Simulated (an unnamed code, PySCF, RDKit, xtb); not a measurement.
# Which structure has the formula CH7AlBO+?, part 2 of 3

Given the formula CH7AlBO+ (charge +1) and nothing else, which arrangement of the atoms is the most stable in the gas at 600 K, and what are its properties?

xtb, the unnamed code and PySCF; isolated molecules. The steps go on from the part before.

## Step 7: Ranking at r2SCAN-D4/def2-SVP

```
label     spin  r2SCAN-D4/def2-SVP (kcal/mol)  r2SCAN-D4/def2-SVP, relaxed (kcal/mol)  time                                            note
c312a  singlet                            1.1                                     0.0  48 s                                                
 c921  singlet                            0.8                                     0.3  42 s                                                
c654b  singlet                            0.9                                     2.8  28 s                                                
c654a  singlet                            0.0                                     2.9  34 s                                                
c708a  singlet                            5.5                                     8.4  91 s                                                
c312c  singlet                           12.3                                     9.9  47 s  rearranged to [H]1[CH2][BH]23[H][AlH]12[OH]3 ‡
```

‡ marks the bonded skeleton alone, with all bonds drawn single: no Lewis structure was assigned that passes a check against the bond lengths.

c312a: Bond lengths: C1–B3 1.528 Å, Al2–O4 1.896 Å, B3–O4 1.455 Å, C1–H5 1.107 Å, C1–H6 1.098 Å, C1–H7 1.107 Å, Al2–H8 1.555 Å, B3–H9 1.199 Å, O4–H10 0.977 Å, Al2–H11 1.560 Å. Some angles: C1–B3–O4 120.9°, Al2–O4–B3 134.9°, C1–B3–H9 126.9°, O4–B3–H9 112.2°, B3–C1–H5 108.0°, B3–C1–H6 118.6°, B3–C1–H7 108.0°, Al2–O4–H10 114.1°, B3–O4–H10 111.1°, O4–Al2–H8 111.6°.

c921: Bond lengths: C1–B3 1.555 Å, Al2–O4 1.932 Å, B3–O4 1.410 Å, C1–H5 1.105 Å, C1–H6 1.116 Å, C1–H7 1.105 Å, Al2–H8 1.560 Å, O4–H9 0.975 Å, Al2–H10 1.560 Å, B3–H11 1.195 Å. Some angles: C1–B3–O4 115.0°, Al2–O4–B3 108.1°, C1–B3–H11 126.4°, O4–B3–H11 118.6°, B3–C1–H5 109.0°, B3–C1–H6 122.3°, B3–C1–H7 109.0°, Al2–O4–H9 133.2°, B3–O4–H9 118.7°, O4–Al2–H8 108.5°.

c654b: Bond lengths: C1–Al2 1.909 Å, Al2–O4 1.936 Å, B3–O4 1.419 Å, B3–H5 1.195 Å, B3–H6 1.194 Å, O4–H7 0.978 Å, Al2–H8 1.562 Å, C1–H9 1.104 Å, C1–H10 1.103 Å, C1–H11 1.104 Å. Some angles: C1–Al2–O4 111.6°, Al2–O4–B3 129.5°, C1–Al2–H8 146.6°, O4–Al2–H8 101.8°, Al2–C1–H9 112.2°, Al2–C1–H10 110.4°, Al2–C1–H11 112.2°, Al2–O4–H7 116.6°, B3–O4–H7 113.9°, O4–B3–H5 114.8°.

c654a: Bond lengths: C1–Al2 1.912 Å, Al2–O4 1.934 Å, B3–O4 1.421 Å, B3–H5 1.194 Å, B3–H6 1.194 Å, O4–H7 0.977 Å, Al2–H8 1.559 Å, C1–H9 1.104 Å, C1–H10 1.103 Å, C1–H11 1.104 Å. Some angles: C1–Al2–O4 107.8°, Al2–O4–B3 128.5°, C1–Al2–H8 147.4°, O4–Al2–H8 104.8°, Al2–C1–H9 112.3°, Al2–C1–H10 110.9°, Al2–C1–H11 112.3°, Al2–O4–H7 117.8°, B3–O4–H7 113.7°, O4–B3–H5 116.4°.

## Step 8: Vibrations and thermal terms

The lowest few in one piece go on as finalists (c708a, c312c drop out). Harmonic vibrations at r2SCAN-D4/def2-SVP test each finalist and give the zero-point energy and the thermal terms. The first, c312a:

Input file input.yaml:

```yaml
basis:
  gaussian:
    orbitals: def2-SVP
crystal:
  periodic: [false, false, false]
  atoms:
    - {symbol: C, position_ang: [-1.642752, -0.431556, 0.170183]}
    - {symbol: Al, position_ang: [0.744224, -2.144982, -1.869840]}
    - {symbol: B, position_ang: [-0.846757, 0.327610, -0.890728]}
    - {symbol: O, position_ang: [0.127255, -0.357792, -1.726436]}
    - {symbol: H, position_ang: [-2.719136, -0.263552, -0.023972]}
    - {symbol: H, position_ang: [-1.466320, -1.508598, 0.288213]}
    - {symbol: H, position_ang: [-1.476749, 0.067540, 1.143864]}
    - {symbol: H, position_ang: [0.034598, -3.080240, -0.849439]}
    - {symbol: H, position_ang: [-0.920138, 1.496550, -1.147150]}
    - {symbol: H, position_ang: [0.550925, 0.261866, -2.352284]}
    - {symbol: H, position_ang: [1.806389, -2.092552, -3.011115]}
hamiltonian:
  xc: {name: r2SCAN}
  dispersion: d4
total_charge: 1
scf:
  lower_state_search: off
phonons: {}
```

Command:

```console
dft run input.yaml --threads 2 --pin off --max-ram 4350MiB --events-out events.jsonl --progress --plain --runs-dir runs
```

Log, shortened:

```text
Warning: RAYON_NUM_THREADS=2 ignored (pool sized by the plan → 2); use --threads N
Functional definition: r2SCAN
  name "r2SCAN"
[...]
1054 factors; their error is unknown
[...]
mean field -10457.82809371 eV, -384.3180938732 hartree, gradient 3.2e-6 eV, S^2 0.000000; 0 other end points of the search recorded, 0 dependent functions left out
[...]
reference -10457.82810637 eV, -384.3180943385 hartree; 19, 19 occupied and 76, 76 virtual orbitals, 1054 factors
[...]
Atom 10 at     1.806389    -2.092552    -3.011115 Å, force     0.000141    -0.000055    -0.000326 eV/Å
Dipole moment:     0.282685     0.039272    -0.310572 e Å
Vibrations: 90.61 107.64 164.91 173.47 373.70 479.11 561.62 561.91 605.59 704.19 729.68 767.59 958.58 961.56 1066.20 1187.09 1272.61 1352.83 1400.56 1430.41 2038.16 2101.44 2705.87 3026.10 3094.13 3170.84 3698.49 cm⁻¹, zero-point energy 2.156388 eV
Checks for a lower state left out: stability, starts, cluster_reference, orbital_swaps, neighbouring_geometries, increment
```

Wall time 1.7 min (2 threads of Arm Neoverse V1, shared host).

## Step 9: Thermal terms of the finalists

At 600 K and 1 atm, ideal gas, rigid rotor and harmonic oscillator:

```
label            SMILES     spin  point group  lowest mode (cm⁻¹)  zero-point (kcal/mol)  G − E (kcal/mol)
c312a     CB[OH+][AlH2]  singlet           Cs                  91                   49.7               2.8
 c921     CB[OH+][AlH2]  singlet           Cs                  91                   49.6               3.7
c654b  B[OH+][AlH][CH3]  singlet           Cs                  90                   50.4               3.1
c654a  B[OH+][AlH][CH3]  singlet           Cs                  51                   50.3               2.2
```

## Step 10: The final energy

Each finalist gets a single point at CCSD(T)/def2-SVP + MP2/def2-TZVPP - MP2/def2-SVP.

c312a, CCSD(T)/def2-SVP:

input.yaml: that of step 8 with these lines changed.

```diff
@@ -1,4 +1 @@
-basis:
-  gaussian:
-    orbitals: def2-SVP
 crystal:
@@ -17,8 +14,5 @@
     - {symbol: H, position_ang: [1.806389, -2.092552, -3.011115]}
-hamiltonian:
-  xc: {name: r2SCAN}
-  dispersion: d4
+basis:
+  gaussian: {orbitals: def2-SVP}
 total_charge: 1
-scf:
-  lower_state_search: off
-phonons: {}
+correlation: {method: ccsd_t, frozen_orbitals: {C: 1, Al: 5, H: 0, O: 1, B: 1}}
```

Command:

```console
dft run input.yaml --threads 2 --pin off --max-ram 4350MiB --events-out events.jsonl --progress --plain --runs-dir runs
```

Log, shortened:

```text
Warning: RAYON_NUM_THREADS=2 ignored (pool sized by the plan → 2); use --threads N
Functional definition: HF
  name "HF"
[...]
939 factors; integrals over basis functions are off by at most 1.4e-3 eV
[...]
mean field -10423.54163207 eV, -383.0580896485 hartree, gradient 7.7e-6 eV, S^2 0.000000; 0 other end points of the search recorded, 0 dependent functions left out
8 core orbitals not correlated: weight in the atoms' cores, before any rotation towards them, 1.000 or more for the frozen orbitals, at most 0.000 for the correlated occupied ones
reference -10423.54163207 eV, -383.0580896485 hartree; 11, 11 occupied and 76, 76 virtual orbitals, 939 factors
second order -12.88702982 eV of doubles, -0.00000000 eV of singles
cycle   1  -13.73747379 eV  change   -8.5e-1 eV  update   8.3e-2
[...]
cycle   8  -14.21273142 eV  change    1.4e-6 eV  update   2.4e-5
perturbative correction -0.32295977 eV, -0.0118685528 hartree
Total energy: -10438.07732327 eV, -383.5922664473 hartree
```

It took 3.3 s on 2 threads of Arm Neoverse V1, shared host.

## Step 11: c312a at MP2/def2-TZVPP

Input file input.yaml:

```yaml
crystal:
  periodic: [false, false, false]
  atoms:
    - symbol: C
      position_ang: [-1.642752, -0.431556, 0.170183]
    - symbol: Al
      position_ang: [0.744224, -2.144982, -1.869840]
    - symbol: B
      position_ang: [-0.846757, 0.327610, -0.890728]
    - symbol: O
      position_ang: [0.127255, -0.357792, -1.726436]
    - symbol: H
      position_ang: [-2.719136, -0.263552, -0.023972]
    - symbol: H
      position_ang: [-1.466320, -1.508598, 0.288213]
    - symbol: H
      position_ang: [-1.476749, 0.067540, 1.143864]
    - symbol: H
      position_ang: [0.034598, -3.080240, -0.849439]
    - symbol: H
      position_ang: [-0.920138, 1.496550, -1.147150]
    - symbol: H
      position_ang: [0.550925, 0.261866, -2.352284]
    - symbol: H
      position_ang: [1.806389, -2.092552, -3.011115]
basis:
  gaussian: {orbitals: def2-TZVPP}
total_charge: 1
correlation: {method: mp2, frozen_orbitals: {C: 1, Al: 5, H: 0, O: 1, B: 1}}
```

Command:

```console
dft run input.yaml --threads 2 --pin off --max-ram 4350MiB --events-out events.jsonl --progress --plain --runs-dir runs
```

Log, shortened:

```text
Warning: RAYON_NUM_THREADS=2 ignored (pool sized by the plan → 2); use --threads N
[... 2 set-up lines as earlier in the session ...]
[...]
1363 factors; integrals over basis functions are off by at most 1.4e-3 eV
[...]
mean field -10430.29763836 eV, -383.3063683001 hartree, gradient 3.9e-6 eV, S^2 0.000000; 0 other end points of the search recorded, 0 dependent functions left out
8 core orbitals not correlated: weight in the atoms' cores, before any rotation towards them, 1.000 or more for the frozen orbitals, at most 0.000 for the correlated occupied ones
reference -10430.29763836 eV, -383.3063683001 hartree; 11, 11 occupied and 214, 214 virtual orbitals, 1363 factors
second order -15.99196026 eV of doubles, -0.00000000 eV of singles
Total energy: -10446.28959862 eV, -383.8940620001 hartree
```

Run time: 3.6 s. Hardware: 2 threads of Arm Neoverse V1, shared host.

## Step 12: c921 at CCSD(T)/def2-SVP

Input file input.yaml:

```yaml
crystal:
  periodic: [false, false, false]
  atoms:
    - {symbol: C, position_ang: [0.151705, -0.722102, -0.362401]}
    - {symbol: Al, position_ang: [-0.040467, 1.872228, 0.372947]}
    - {symbol: B, position_ang: [-1.241783, -0.570914, 0.309907]}
    - {symbol: O, position_ang: [-1.543999, 0.726402, 0.771576]}
    - {symbol: H, position_ang: [0.016613, -1.105964, -1.390213]}
    - {symbol: H, position_ang: [0.858676, 0.135157, -0.469059]}
    - {symbol: H, position_ang: [0.728382, -1.498193, 0.173406]}
    - {symbol: H, position_ang: [0.884349, 1.928825, 1.627428]}
    - {symbol: H, position_ang: [-2.405127, 0.880766, 1.202119]}
    - {symbol: H, position_ang: [-0.307474, 2.581222, -0.990223]}
    - {symbol: H, position_ang: [-2.052886, -1.435268, 0.462535]}
basis:
  gaussian: {orbitals: def2-SVP}
total_charge: 1
correlation: {method: ccsd_t, frozen_orbitals: {C: 1, Al: 5, H: 0, O: 1, B: 1}}
```

Command:

```console
dft run input.yaml --threads 2 --pin off --max-ram 4350MiB --events-out events.jsonl --progress --plain --runs-dir runs
```

Log, shortened:

```text
Warning: RAYON_NUM_THREADS=2 ignored (pool sized by the plan → 2); use --threads N
[... 2 set-up lines as earlier in the session ...]
[...]
938 factors; integrals over basis functions are off by at most 1.1e-3 eV
[...]
mean field -10423.37698588 eV, -383.0520390125 hartree, gradient 7.5e-6 eV, S^2 0.000000; 0 other end points of the search recorded, 0 dependent functions left out
8 core orbitals not correlated: weight in the atoms' cores, before any rotation towards them, 1.000 or more for the frozen orbitals, at most 0.000 for the correlated occupied ones
reference -10423.37698588 eV, -383.0520390125 hartree; 11, 11 occupied and 76, 76 virtual orbitals, 938 factors
second order -12.96498131 eV of doubles, -0.00000000 eV of singles
cycle   1  -13.80629468 eV  change   -8.4e-1 eV  update   8.3e-2
[...]
cycle   9  -14.28187361 eV  change   -4.2e-6 eV  update   8.7e-6
perturbative correction -0.33726488 eV, -0.0123942556 hartree
Total energy: -10437.99612437 eV, -383.5892824426 hartree
```

Run time: 3.6 s. Hardware: 2 threads of Arm Neoverse V1, shared host.

## Step 13: The ranking

Energies in kcal/mol from c312a; G adds the thermal terms to the CCSD(T)/def2-SVP + MP2/def2-TZVPP - MP2/def2-SVP energy. The columns left of the relaxed level are at the tight-binding geometries.

```
label            SMILES     spin  GFN2-xTB  HF/STO-3G  r2SCAN-D4/def2-SVP  r2SCAN-D4/def2-SVP, relaxed  HF/def2-SVP  MP2/def2-SVP  CCSD(T)/def2-SVP + MP2/def2-TZVPP - MP2/def2-SVP    G  share at equilibrium     T1
c312a     CB[OH+][AlH2]  singlet       0.0        0.0                 0.0                          0.0          0.0           0.0                                               0.0  0.0                49.1 %  0.011
c654a  B[OH+][AlH][CH3]  singlet       4.7       -5.7                -1.1                          2.9          2.1           2.0                                               1.1  0.6                30.4 %  0.011
c654b  B[OH+][AlH][CH3]  singlet       3.5       -3.4                -0.2                          2.8          2.2           1.9                                               1.0  1.3                16.4 %  0.011
 c921     CB[OH+][AlH2]  singlet       0.0        1.1                -0.2                          0.3          3.8           2.0                                               2.0  3.0                 4.1 %  0.011
```

Lowest found: c312a, `CB[OH+][AlH2]`, a singlet of point group Cs. Bond lengths: C1–B3 1.528 Å, Al2–O4 1.896 Å, B3–O4 1.455 Å, C1–H5 1.107 Å, C1–H6 1.098 Å, C1–H7 1.107 Å, Al2–H8 1.555 Å, B3–H9 1.199 Å, O4–H10 0.977 Å, Al2–H11 1.560 Å. Some angles: C1–B3–O4 120.9°, Al2–O4–B3 134.9°, C1–B3–H9 126.9°, O4–B3–H9 112.2°, B3–C1–H5 108.0°, B3–C1–H6 118.6°, B3–C1–H7 108.0°, Al2–O4–H10 114.1°, B3–O4–H10 111.1°, O4–Al2–H8 111.6°.

```xyz
11

C    -1.6428   -0.4316    0.1702
Al    0.7442   -2.1450   -1.8698
B    -0.8468    0.3276   -0.8907
O     0.1273   -0.3578   -1.7264
H    -2.7191   -0.2636   -0.0240
H    -1.4663   -1.5086    0.2882
H    -1.4767    0.0675    1.1439
H     0.0346   -3.0802   -0.8494
H    -0.9201    1.4966   -1.1471
H     0.5509    0.2619   -2.3523
H     1.8064   -2.0926   -3.0111
```

## Step 14: Density, orbitals and dipole (PBE0/def2-TZVPD)

Input file input.yaml:

```yaml
crystal:
  periodic: [false, false, false]
  atoms:
    - {symbol: C, position_ang: [-1.642752, -0.431556, 0.170183]}
    - {symbol: Al, position_ang: [0.744224, -2.144982, -1.869840]}
    - {symbol: B, position_ang: [-0.846757, 0.327610, -0.890728]}
    - {symbol: O, position_ang: [0.127255, -0.357792, -1.726436]}
    - {symbol: H, position_ang: [-2.719136, -0.263552, -0.023972]}
    - {symbol: H, position_ang: [-1.466320, -1.508598, 0.288213]}
    - {symbol: H, position_ang: [-1.476749, 0.067540, 1.143864]}
    - {symbol: H, position_ang: [0.034598, -3.080240, -0.849439]}
    - {symbol: H, position_ang: [-0.920138, 1.496550, -1.147150]}
    - {symbol: H, position_ang: [0.550925, 0.261866, -2.352284]}
    - {symbol: H, position_ang: [1.806389, -2.092552, -3.011115]}
basis:
  gaussian: {orbitals: def2-TZVPD}
total_charge: 1
hamiltonian: {xc: pbe0}
output: {forces: true, orbitals: {seedname: orbitals}}
```

Command:

```console
dft run input.yaml --threads 2 --pin off --max-ram 4350MiB --events-out events.jsonl --progress --plain --runs-dir runs
```

Log, shortened:

```text
Warning: RAYON_NUM_THREADS=2 ignored (pool sized by the plan → 2); use --threads N
Functional definition: PBE0
  name "PBE0"
[...]
1174 factors; their error is unknown
[...]
mean field -10459.80404896 eV, -384.3907088894 hartree, gradient 1.9e-5 eV, S^2 0.000000; 0 other end points of the search recorded, 0 dependent functions left out
[...]
reference -10459.80408492 eV, -384.3907102109 hartree; 19, 19 occupied and 201, 201 virtual orbitals, 1174 factors
[...]
Atom 6 at    -1.476749     0.067540     1.143864 Å, force    -0.018488    -0.134977    -0.227146 eV/Å
Atom 7 at     0.034598    -3.080240    -0.849439 Å, force     0.013099     0.014617    -0.018449 eV/Å
Atom 8 at    -0.920138     1.496550    -1.147150 Å, force     0.017092    -0.253610     0.054372 eV/Å
Atom 9 at     0.550925     0.261866    -2.352284 Å, force    -0.141473    -0.243259     0.219228 eV/Å
Atom 10 at     1.806389    -2.092552    -3.011115 Å, force    -0.017819    -0.004467     0.019975 eV/Å
Dipole moment:     0.281421     0.022615    -0.304562 e Å
```

Run time: 6.3 s. Hardware: 2 threads of Arm Neoverse V1, shared host.

(Continued in part 3 of 3.)
